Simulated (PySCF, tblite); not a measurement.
# C4H18BrClO4Si, a solvent cluster: infrared bands, NMR shifts, interaction energy, core binding energies and electronic excitations, part 3 of 4

tblite 0.8.0 and PySCF 2.14.0. Atoms count from 0, parts from 1. Earlier steps stand in the parts before.

### 5 Counterpoise and decomposition: PBE0-D3(BJ)/def2-SVP

Job settings and geometry (Å):

```
{"job": {"kind": "inter", "xc": "PBE0", "basis": "def2-SVP", "disp": "d3bj", "pairs": false}, "charge": 0, "multiplicity": 1, "parts": [{"atoms": "0-16", "charge": 0, "multiplicity": 1}, {"atoms": "17-19", "charge": 0, "multiplicity": 1}, {"atoms": "20-22", "charge": 0, "multiplicity": 1}, {"atoms": "23-25", "charge": 0, "multiplicity": 1}, {"atoms": "26-28", "charge": 0, "multiplicity": 1}]}
Cl    -4.440099     0.020760     1.806109
C     -3.569174     1.370006     1.024343
C     -2.280636     0.886250     0.381397
C     -1.275589     0.367597     1.408082
C     -0.023058    -0.189096     0.744277
Si     1.165940    -0.912682     2.028280
Br     2.441402    -2.435441     1.026779
H     -4.250171     1.788006     0.283422
H     -3.374063     2.106742     1.804066
H     -2.509233     0.093735    -0.334687
H     -1.845439     1.723411    -0.171538
H     -1.004788     1.177800     2.091431
H     -1.754253    -0.414531     2.000608
H     -0.315098    -0.933066     0.001344
H      0.479339     0.613633     0.197559
H      2.153800     0.106962     2.396375
H      0.634455    -1.527517     3.227079
O     -0.593055    -3.037185     1.608853
H     -1.526679    -3.018014     1.822987
H     -0.532171    -3.173540     0.626031
O     -0.304067    -3.497308    -0.978818
H     -0.370699    -4.477506    -0.970600
H      0.615740    -3.315112    -1.190172
O      0.794128    -5.449068     1.836084
H      0.346088    -4.589177     1.925534
H      1.721945    -5.242246     1.696477
O     -0.269162    -6.141377    -0.536505
H      0.166699    -6.023393     0.337865
H     -1.011375    -6.729401    -0.392433
```

Method: PBE0-D3(BJ)/def2-SVP interaction energy, counterpoise and uncorrected, gas phase.

The program printed:

```text
part 1, own basis, geometry of the cluster
coarse grid: 65504 points
cycle   1  E = -3480.8801127580  dE = -6.095e-01  |g| = 3.636e-01  |ddm| = 3.977e+00
cycle   2  E = -3480.8787764215  dE =  1.336e-03  |g| = 3.802e-01  |ddm| = 9.564e-01
cycle   3  E = -3480.9180233525  dE = -3.925e-02  |g| = 4.899e-02  |ddm| = 4.820e-01
cycle   4  E = -3480.9185554182  dE = -5.321e-04  |g| = 1.411e-02  |ddm| = 6.970e-02
cycle   5  E = -3480.9186019007  dE = -4.648e-05  |g| = 5.618e-03  |ddm| = 2.177e-02
cycle   6  E = -3480.9186088095  dE = -6.909e-06  |g| = 1.098e-03  |ddm| = 6.986e-03
final grid: 135304 points
cycle   7  E = -3480.9185494566  dE =  9.323e-08  |g| = 1.366e-03  |ddm| = 4.177e-03
cycle   8  E = -3480.9185490923  dE =  3.643e-07  |g| = 1.803e-03  |ddm| = 3.889e-03
cycle   9  E = -3480.9185499625  dE = -8.702e-07  |g| = 1.006e-04  |ddm| = 2.125e-03
cycle  10  E = -3480.9185499651  dE = -2.560e-09  |g| = 1.441e-05  |ddm| = 1.281e-04
cycle  11  E = -3480.9185499651  dE = -5.093e-11  |g| = 3.069e-06  |ddm| = 2.039e-05
converged SCF energy = -3480.9185499651

part 2, own basis, geometry of the cluster
coarse grid: 2328 points
cycle   1  E = -76.1819840219  dE = -2.175e-02  |g| = 6.497e-01  |ddm| = 1.367e+00
cycle   2  E = -76.1295732668  dE =  5.241e-02  |g| = 8.429e-01  |ddm| = 9.471e-01
cycle   3  E = -76.2605995341  dE = -1.310e-01  |g| = 2.335e-02  |ddm| = 5.593e-01
cycle   4  E = -76.2606957220  dE = -9.619e-05  |g| = 2.854e-03  |ddm| = 1.236e-02
cycle   5  E = -76.2606971094  dE = -1.387e-06  |g| = 3.525e-04  |ddm| = 1.748e-03
final grid: 21952 points
cycle   6  E = -76.2750631435  dE = -8.255e-06  |g| = 2.659e-03  |ddm| = 7.931e-03
cycle   7  E = -76.2750623183  dE =  8.252e-07  |g| = 3.424e-03  |ddm| = 3.776e-03
cycle   8  E = -76.2750644125  dE = -2.094e-06  |g| = 4.123e-05  |ddm| = 2.091e-03
cycle   9  E = -76.2750644129  dE = -4.162e-10  |g| = 8.662e-06  |ddm| = 4.363e-05
converged SCF energy = -76.2750644129

part 3, own basis, geometry of the cluster
coarse grid: 2328 points
cycle   1  E = -76.1829387162  dE = -1.664e-02  |g| = 6.495e-01  |ddm| = 1.371e+00
cycle   2  E = -76.1313747481  dE =  5.156e-02  |g| = 8.403e-01  |ddm| = 9.465e-01
cycle   3  E = -76.2613786021  dE = -1.300e-01  |g| = 2.309e-02  |ddm| = 5.578e-01
cycle   4  E = -76.2614725861  dE = -9.398e-05  |g| = 2.829e-03  |ddm| = 1.230e-02
cycle   5  E = -76.2614739550  dE = -1.369e-06  |g| = 3.512e-04  |ddm| = 1.749e-03
final grid: 21952 points
cycle   6  E = -76.2758743179  dE = -7.723e-06  |g| = 2.419e-03  |ddm| = 7.734e-03
cycle   7  E = -76.2758736697  dE =  6.483e-07  |g| = 3.085e-03  |ddm| = 3.434e-03
cycle   8  E = -76.2758753656  dE = -1.696e-06  |g| = 5.606e-05  |ddm| = 1.891e-03
cycle   9  E = -76.2758753662  dE = -6.412e-10  |g| = 1.526e-05  |ddm| = 5.416e-05
converged SCF energy = -76.2758753662

part 4, own basis, geometry of the cluster
coarse grid: 2328 points
cycle   1  E = -76.1833126731  dE = -1.157e-02  |g| = 6.496e-01  |ddm| = 1.375e+00
cycle   2  E = -76.1336058355  dE =  4.971e-02  |g| = 8.348e-01  |ddm| = 9.391e-01
cycle   3  E = -76.2614528637  dE = -1.278e-01  |g| = 2.292e-02  |ddm| = 5.516e-01
cycle   4  E = -76.2615450571  dE = -9.219e-05  |g| = 2.758e-03  |ddm| = 1.212e-02
cycle   5  E = -76.2615463567  dE = -1.300e-06  |g| = 3.398e-04  |ddm| = 1.702e-03
final grid: 21952 points
cycle   6  E = -76.2760663692  dE = -7.936e-06  |g| = 2.490e-03  |ddm| = 7.932e-03
cycle   7  E = -76.2760656937  dE =  6.754e-07  |g| = 3.169e-03  |ddm| = 3.542e-03
cycle   8  E = -76.2760674784  dE = -1.785e-06  |g| = 4.059e-05  |ddm| = 1.933e-03
cycle   9  E = -76.2760674788  dE = -4.143e-10  |g| = 6.519e-06  |ddm| = 4.365e-05
converged SCF energy = -76.2760674788

part 5, own basis, geometry of the cluster
coarse grid: 2328 points
cycle   1  E = -76.1825695527  dE = -1.602e-02  |g| = 6.499e-01  |ddm| = 1.372e+00
cycle   2  E = -76.1319085212  dE =  5.066e-02  |g| = 8.378e-01  |ddm| = 9.413e-01
cycle   3  E = -76.2609195406  dE = -1.290e-01  |g| = 2.312e-02  |ddm| = 5.541e-01
cycle   4  E = -76.2610135653  dE = -9.402e-05  |g| = 2.787e-03  |ddm| = 1.220e-02
cycle   5  E = -76.2610148905  dE = -1.325e-06  |g| = 3.432e-04  |ddm| = 1.711e-03
final grid: 21952 points
cycle   6  E = -76.2755729712  dE = -7.593e-06  |g| = 2.444e-03  |ddm| = 7.583e-03
cycle   7  E = -76.2755723069  dE =  6.644e-07  |g| = 3.119e-03  |ddm| = 3.451e-03
cycle   8  E = -76.2755740390  dE = -1.732e-06  |g| = 4.034e-05  |ddm| = 1.904e-03
cycle   9  E = -76.2755740394  dE = -4.031e-10  |g| = 6.190e-06  |ddm| = 4.048e-05
converged SCF energy = -76.2755740394

part 1, own basis, relaxed alone
coarse grid: 65504 points
cycle   1  E = -3480.8834124463  dE = -6.151e-01  |g| = 3.648e-01  |ddm| = 3.979e+00
cycle   2  E = -3480.8813334072  dE =  2.079e-03  |g| = 3.842e-01  |ddm| = 9.593e-01
cycle   3  E = -3480.9213864863  dE = -4.005e-02  |g| = 4.875e-02  |ddm| = 4.852e-01
cycle   4  E = -3480.9219143673  dE = -5.279e-04  |g| = 1.438e-02  |ddm| = 7.139e-02
cycle   5  E = -3480.9219629040  dE = -4.854e-05  |g| = 5.597e-03  |ddm| = 2.229e-02
cycle   6  E = -3480.9219696664  dE = -6.762e-06  |g| = 1.099e-03  |ddm| = 7.027e-03
final grid: 135304 points
cycle   7  E = -3480.9219224923  dE =  9.610e-08  |g| = 1.338e-03  |ddm| = 4.006e-03
cycle   8  E = -3480.9219221413  dE =  3.510e-07  |g| = 1.767e-03  |ddm| = 3.835e-03
cycle   9  E = -3480.9219229805  dE = -8.392e-07  |g| = 9.757e-05  |ddm| = 2.091e-03
cycle  10  E = -3480.9219229829  dE = -2.445e-09  |g| = 1.396e-05  |ddm| = 1.244e-04
cycle  11  E = -3480.9219229830  dE = -3.911e-11  |g| = 2.784e-06  |ddm| = 1.943e-05
converged SCF energy = -3480.9219229830

part 2, own basis, relaxed alone
coarse grid: 2328 points
cycle   1  E = -76.1835658423  dE = -2.310e-03  |g| = 6.502e-01  |ddm| = 1.382e+00
cycle   2  E = -76.1370406957  dE =  4.653e-02  |g| = 8.255e-01  |ddm| = 9.260e-01
cycle   3  E = -76.2612804761  dE = -1.242e-01  |g| = 2.261e-02  |ddm| = 5.407e-01
cycle   4  E = -76.2613696219  dE = -8.915e-05  |g| = 2.637e-03  |ddm| = 1.181e-02
cycle   5  E = -76.2613708066  dE = -1.185e-06  |g| = 3.199e-04  |ddm| = 1.617e-03
final grid: 21952 points
cycle   6  E = -76.2759510647  dE = -7.922e-06  |g| = 2.500e-03  |ddm| = 8.217e-03
cycle   7  E = -76.2759504257  dE =  6.390e-07  |g| = 3.151e-03  |ddm| = 3.547e-03
cycle   8  E = -76.2759521825  dE = -1.757e-06  |g| = 3.513e-05  |ddm| = 1.911e-03
cycle   9  E = -76.2759521828  dE = -3.471e-10  |g| = 3.906e-06  |ddm| = 4.243e-05
converged SCF energy = -76.2759521828

part 3, own basis, relaxed alone: E = -76.2759521828 (as before)

part 4, own basis, relaxed alone: E = -76.2759521828 (as before)

part 5, own basis, relaxed alone: E = -76.2759521828 (as before)

cluster
final grid: 223112 points
cycle   1  E = -3786.1022169023  dE = -8.109e-02  |g| = 1.013e-01  |ddm| = 1.276e+00
cycle   2  E = -3786.1027837036  dE = -5.668e-04  |g| = 1.137e-01  |ddm| = 1.952e-01
cycle   3  E = -3786.1053139810  dE = -2.530e-03  |g| = 1.371e-02  |ddm| = 1.046e-01
cycle   4  E = -3786.1053477584  dE = -3.378e-05  |g| = 6.982e-03  |ddm| = 1.746e-02
cycle   5  E = -3786.1053573131  dE = -9.555e-06  |g| = 2.041e-03  |ddm| = 7.477e-03
cycle   6  E = -3786.1053580552  dE = -7.421e-07  |g| = 3.683e-04  |ddm| = 1.783e-03
cycle   7  E = -3786.1053580818  dE = -2.665e-08  |g| = 9.941e-05  |ddm| = 4.100e-04
cycle   8  E = -3786.1053580837  dE = -1.806e-09  |g| = 3.771e-05  |ddm| = 1.060e-04
cycle   9  E = -3786.1053580839  dE = -2.419e-10  |g| = 6.583e-06  |ddm| = 3.141e-05
converged SCF energy = -3786.1053580839

part 1 in the basis of the cluster
final grid: 223112 points
cycle   1  E = -3480.9203715120  dE = -1.836e-03  |g| = 5.816e-03  |ddm| = 2.762e-01
cycle   2  E = -3480.9203880252  dE = -1.651e-05  |g| = 3.966e-03  |ddm| = 2.098e-02
cycle   3  E = -3480.9203913737  dE = -3.349e-06  |g| = 1.161e-03  |ddm| = 6.435e-03
cycle   4  E = -3480.9203915936  dE = -2.199e-07  |g| = 3.241e-04  |ddm| = 1.543e-03
cycle   5  E = -3480.9203916240  dE = -3.037e-08  |g| = 8.555e-05  |ddm| = 4.947e-04
cycle   6  E = -3480.9203916262  dE = -2.216e-09  |g| = 1.393e-05  |ddm| = 1.268e-04
cycle   7  E = -3480.9203916263  dE = -3.911e-11  |g| = 5.593e-06  |ddm| = 2.128e-05
converged SCF energy = -3480.9203916263

part 2 in the basis of the cluster
final grid: 223112 points
cycle   1  E = -76.2858756892  dE = -1.082e-02  |g| = 4.811e-02  |ddm| = 4.671e-01
cycle   2  E = -76.2856468906  dE =  2.288e-04  |g| = 6.298e-02  |ddm| = 7.203e-02
cycle   3  E = -76.2863682512  dE = -7.214e-04  |g| = 3.292e-03  |ddm| = 4.334e-02
cycle   4  E = -76.2863708273  dE = -2.576e-06  |g| = 2.266e-04  |ddm| = 3.403e-03
cycle   5  E = -76.2863708384  dE = -1.111e-08  |g| = 3.940e-05  |ddm| = 2.230e-04
cycle   6  E = -76.2863708388  dE = -3.809e-10  |g| = 4.174e-06  |ddm| = 4.256e-05
converged SCF energy = -76.2863708388

part 3 in the basis of the cluster
final grid: 223112 points
cycle   1  E = -76.2835869832  dE = -7.714e-03  |g| = 3.364e-02  |ddm| = 4.697e-01
cycle   2  E = -76.2835260266  dE =  6.096e-05  |g| = 4.211e-02  |ddm| = 5.035e-02
cycle   3  E = -76.2838466514  dE = -3.206e-04  |g| = 2.596e-03  |ddm| = 2.927e-02
cycle   4  E = -76.2838482902  dE = -1.639e-06  |g| = 1.244e-04  |ddm| = 2.753e-03
cycle   5  E = -76.2838482935  dE = -3.348e-09  |g| = 2.089e-05  |ddm| = 1.180e-04
cycle   6  E = -76.2838482937  dE = -1.103e-10  |g| = 1.184e-06  |ddm| = 2.158e-05
converged SCF energy = -76.2838482937

part 4 in the basis of the cluster
final grid: 223112 points
cycle   1  E = -76.2830103096  dE = -6.940e-03  |g| = 3.037e-02  |ddm| = 4.060e-01
cycle   2  E = -76.2829779501  dE =  3.236e-05  |g| = 3.727e-02  |ddm| = 4.613e-02
cycle   3  E = -76.2832286360  dE = -2.507e-04  |g| = 2.493e-03  |ddm| = 2.500e-02
cycle   4  E = -76.2832301268  dE = -1.491e-06  |g| = 1.387e-04  |ddm| = 2.701e-03
cycle   5  E = -76.2832301309  dE = -4.095e-09  |g| = 2.493e-05  |ddm| = 1.244e-04
cycle   6  E = -76.2832301310  dE = -1.438e-10  |g| = 3.158e-06  |ddm| = 2.301e-05
converged SCF energy = -76.2832301310

part 5 in the basis of the cluster
final grid: 223112 points
cycle   1  E = -76.2810035038  dE = -5.430e-03  |g| = 2.394e-02  |ddm| = 3.518e-01
cycle   2  E = -76.2810042216  dE = -7.178e-07  |g| = 2.840e-02  |ddm| = 3.891e-02
cycle   3  E = -76.2811494869  dE = -1.453e-04  |g| = 2.287e-03  |ddm| = 1.938e-02
cycle   4  E = -76.2811507051  dE = -1.218e-06  |g| = 1.563e-04  |ddm| = 2.505e-03
cycle   5  E = -76.2811507103  dE = -5.193e-09  |g| = 2.342e-05  |ddm| = 1.416e-04
cycle   6  E = -76.2811507104  dE = -1.376e-10  |g| = 2.099e-06  |ddm| = 2.283e-05
converged SCF energy = -76.2811507104

Interaction energy (kcal/mol)
  counterpoise      -37.646
  uncorrected       -58.906
  dispersion part    -6.041
  deformation         2.884
  binding           -34.762

Decomposition of the uncorrected value (kcal/mol)
  electrostatic     -62.360
  Pauli              62.351
  orbital           -52.857
  dispersion         -6.041

Charge of each part in the cluster: -0.022 0.001 0.011 0.011 -0.000
```

Wall time 2.1 min (1 thread of Arm Neoverse V2, shared host); peak memory 1.1 GiB.

Contacts at this geometry (a selection, picked against the atoms' radii; other short pairs can be missing):

| atoms | distance (Å) | kind (by distance and angle) | angle (°) |
| --- | --- | --- | --- |
| H19···O20 | 1.65 | hydrogen bond | 174 |
| H21···O26 | 1.72 | hydrogen bond | 164 |
| H27···O23 | 1.72 | hydrogen bond | 167 |
| H24···O17 | 1.84 | hydrogen bond | 164 |
| Si5···O17 | 2.79 | tetrel bond | 173 |

The decomposition goes in steps from the parts' own densities: electrostatics between them unchanged, then the rise on making their orbitals orthogonal (called Pauli here; it holds the exchange-correlation between the parts too, so it can be small or negative at long range), then orbital relaxation, then the dispersion term. Charges of the parts share the cluster's density out in proportion to the parts' own densities.

The SCF energies in the log hold no dispersion term; the tabulated energies do.

The parts:

| part | SMILES | deformation (kcal/mol) | HOMO alone (eV) | charge in the cluster (e) |
| --- | --- | --- | --- | --- |
| 1 | ClCCCC[SiH2]Br | 2.11 | -7.94 | -0.022 |
| 2 | O | 0.56 | -8.28 | 0.001 |
| 3 | O | 0.05 | -8.28 | 0.011 |
| 4 | O | -0.07 | -8.28 | 0.011 |
| 5 | O | 0.24 | -8.28 | 0.000 |

A deformation below zero shows that the part was relaxed at another level.

### 6 X-ray photoelectron lines: SCAN, X2C

Same as in step 5 but for these lines:

```diff
@@ -1,2 +1,2 @@
-{"job": {"kind": "inter", "xc": "PBE0", "basis": "def2-SVP", "disp": "d3bj", "pairs": false}, "charge": 0, "multiplicity": 1, "parts": [{"atoms": "0-16", "charge": 0, "multiplicity": 1}, {"atoms": "17-19", "charge": 0, "multiplicity": 1}, {"atoms": "20-22", "charge": 0, "multiplicity": 1}, {"atoms": "23-25", "charge": 0, "multiplicity": 1}, {"atoms": "26-28", "charge": 0, "multiplicity": 1}]}
+{"job": {"kind": "xps", "holes": 3}, "charge": 0, "multiplicity": 1, "parts": [{"atoms": "0-16", "charge": 0, "multiplicity": 1}, {"atoms": "17-19", "charge": 0, "multiplicity": 1}, {"atoms": "20-22", "charge": 0, "multiplicity": 1}, {"atoms": "23-25", "charge": 0, "multiplicity": 1}, {"atoms": "26-28", "charge": 0, "multiplicity": 1}]}
 Cl    -4.440099     0.020760     1.806109
```

Level: delta-SCF UKS SCAN, pcX-2 on the ionised atom, pcseg-1 elsewhere, spin-free X2C.

The program printed:

```text
ground state, core basis on atom 17 (O), 296 functions
  cycle   1  E = -3814.08765933  |g| = 1.30e+00
  cycle   2  E = -3813.67095101  |g| = 1.97e+00
  cycle   3  E = -3814.40089756  |g| = 1.70e-01
  cycle   4  E = -3814.40538441  |g| = 8.24e-02
  cycle   5  E = -3814.40652144  |g| = 2.20e-02
  cycle   6  E = -3814.40660965  |g| = 6.23e-03
  cycle   7  E = -3814.40662136  |g| = 3.34e-03
  cycle   8  E = -3814.40662380  |g| = 7.89e-04
  cycle   9  E = -3814.40662352  |g| = 1.67e-04
  E(ground) = -3814.61146667 Eh
hole in O 1s of atom 17
  cycle   1  E = -3793.80201371  |g| = 2.22e+00
  cycle   2  E = -3791.48476071  |g| = 2.58e+00
  cycle   3  E = -3794.32750256  |g| = 7.27e-01
  cycle   4  E = -3794.56665263  |g| = 3.13e-01
  cycle   5  E = -3794.59720251  |g| = 1.67e-01
  cycle   6  E = -3794.60676449  |g| = 4.66e-02
  cycle   7  E = -3794.60775592  |g| = 1.15e-02
  cycle   8  E = -3794.60780410  |g| = 5.44e-03
  cycle   9  E = -3794.60782066  |g| = 1.17e-03
  cycle  10  E = -3794.60781880  |g| = 5.85e-04
  cycle  11  E = -3794.60781922  |g| = 2.17e-04
  E(ion) = -3794.81373628 Eh   <S^2> = 0.7613   hole on atom = 1.000   binding energy = 538.724 eV
ground state, core basis on atom 20 (O), 296 functions
  cycle   1  E = -3814.40795185  |g| = 9.96e-02
  cycle   2  E = -3814.40730232  |g| = 7.40e-02
  cycle   3  E = -3814.40774738  |g| = 5.40e-02
  cycle   4  E = -3814.40825729  |g| = 2.87e-03
  cycle   5  E = -3814.40825828  |g| = 9.47e-04
  cycle   6  E = -3814.40825924  |g| = 1.42e-04
  E(ground) = -3814.61294710 Eh
hole in O 1s of atom 20
  cycle   1  E = -3793.80518300  |g| = 2.21e+00
  cycle   2  E = -3791.45334157  |g| = 2.55e+00
  cycle   3  E = -3794.28923980  |g| = 7.48e-01
  cycle   4  E = -3794.56881972  |g| = 2.79e-01
  cycle   5  E = -3794.59542843  |g| = 1.48e-01
  cycle   6  E = -3794.60256403  |g| = 5.20e-02
  cycle   7  E = -3794.60369312  |g| = 1.14e-02
  cycle   8  E = -3794.60373788  |g| = 5.53e-03
  cycle   9  E = -3794.60375020  |g| = 1.27e-03
  cycle  10  E = -3794.60374938  |g| = 6.22e-04
  cycle  11  E = -3794.60374954  |g| = 1.79e-04
  E(ion) = -3794.80942335 Eh   <S^2> = 0.7613   hole on atom = 1.000   binding energy = 538.881 eV
ground state, core basis on atom 26 (O), 296 functions
  cycle   1  E = -3814.40894299  |g| = 9.80e-02
  cycle   2  E = -3814.40851487  |g| = 6.23e-02
  cycle   3  E = -3814.40870810  |g| = 5.26e-02
  cycle   4  E = -3814.40918818  |g| = 3.85e-03
  cycle   5  E = -3814.40918693  |g| = 8.40e-04
  cycle   6  E = -3814.40918627  |g| = 1.12e-04
  E(ground) = -3814.61391981 Eh
hole in O 1s of atom 26
  cycle   1  E = -3793.81009857  |g| = 2.21e+00
  cycle   2  E = -3791.59916315  |g| = 2.53e+00
  cycle   3  E = -3794.35862618  |g| = 6.96e-01
  cycle   4  E = -3794.55866776  |g| = 3.14e-01
  cycle   5  E = -3794.59161303  |g| = 1.53e-01
  cycle   6  E = -3794.59907023  |g| = 5.01e-02
  cycle   7  E = -3794.60021298  |g| = 1.12e-02
  cycle   8  E = -3794.60024968  |g| = 6.31e-03
  cycle   9  E = -3794.60026637  |g| = 1.21e-03
  cycle  10  E = -3794.60026636  |g| = 6.49e-04
  cycle  11  E = -3794.60026727  |g| = 2.45e-04
  E(ion) = -3794.80616210 Eh   <S^2> = 0.7612   hole on atom = 1.000   binding energy = 538.997 eV

== part 2 alone, relaxed ==
ground state, core basis on atom 0 (O), 55 functions
  cycle   1  E = -76.38039132  |g| = 7.63e-01
  cycle   2  E = -76.18976180  |g| = 1.30e+00
  cycle   3  E = -76.47889576  |g| = 5.11e-02
  cycle   4  E = -76.47918994  |g| = 1.11e-02
  cycle   5  E = -76.47920385  |g| = 2.41e-03
  cycle   6  E = -76.47920492  |g| = 4.48e-05
  E(ground) = -76.47766387 Eh
hole in O 1s of atom 0
  cycle   1  E = -55.87932286  |g| = 2.20e+00
  cycle   2  E = -55.72455866  |g| = 1.99e+00
  cycle   3  E = -56.62717322  |g| = 2.80e-01
  cycle   4  E = -56.64290930  |g| = 1.85e-02
  cycle   5  E = -56.64299056  |g| = 6.57e-03
  cycle   6  E = -56.64300564  |g| = 1.46e-03
  cycle   7  E = -56.64300732  |g| = 3.21e-04
  E(ion) = -56.64303679 Eh   <S^2> = 0.7610   hole on atom = 1.000   binding energy = 539.728 eV
```

It took 93 s on 1 thread of Arm Neoverse V2, shared host; peak memory 1.2 GiB.

The holes in one table. −ε is the ground-state orbital energy:

| hole | stands for | environment | ΔSCF (eV) | −ε (eV) | ⟨S²⟩ |
| --- | --- | --- | --- | --- | --- |
| O1s on O17 | O17 | oxygen bonded to 2 H | 538.72 | 516.7 | 0.761 |
| O1s on O20 | O20 | oxygen bonded to 2 H | 538.88 | 516.6 | 0.761 |
| O1s on O26 | O26 | oxygen bonded to 2 H | 539.00 | 516.5 | 0.761 |

Against the parts alone, each relaxed by itself:

| hole | alone (eV) | in the cluster | change (eV) |
| --- | --- | --- | --- |
| O1s on O17 | 539.73 | 538.72 | -1.00 |
| O1s on O20 | 539.73 | 538.88 | -0.85 |
| O1s on O26 | 539.73 | 539.00 | -0.73 |

[end of part 3 of 4]
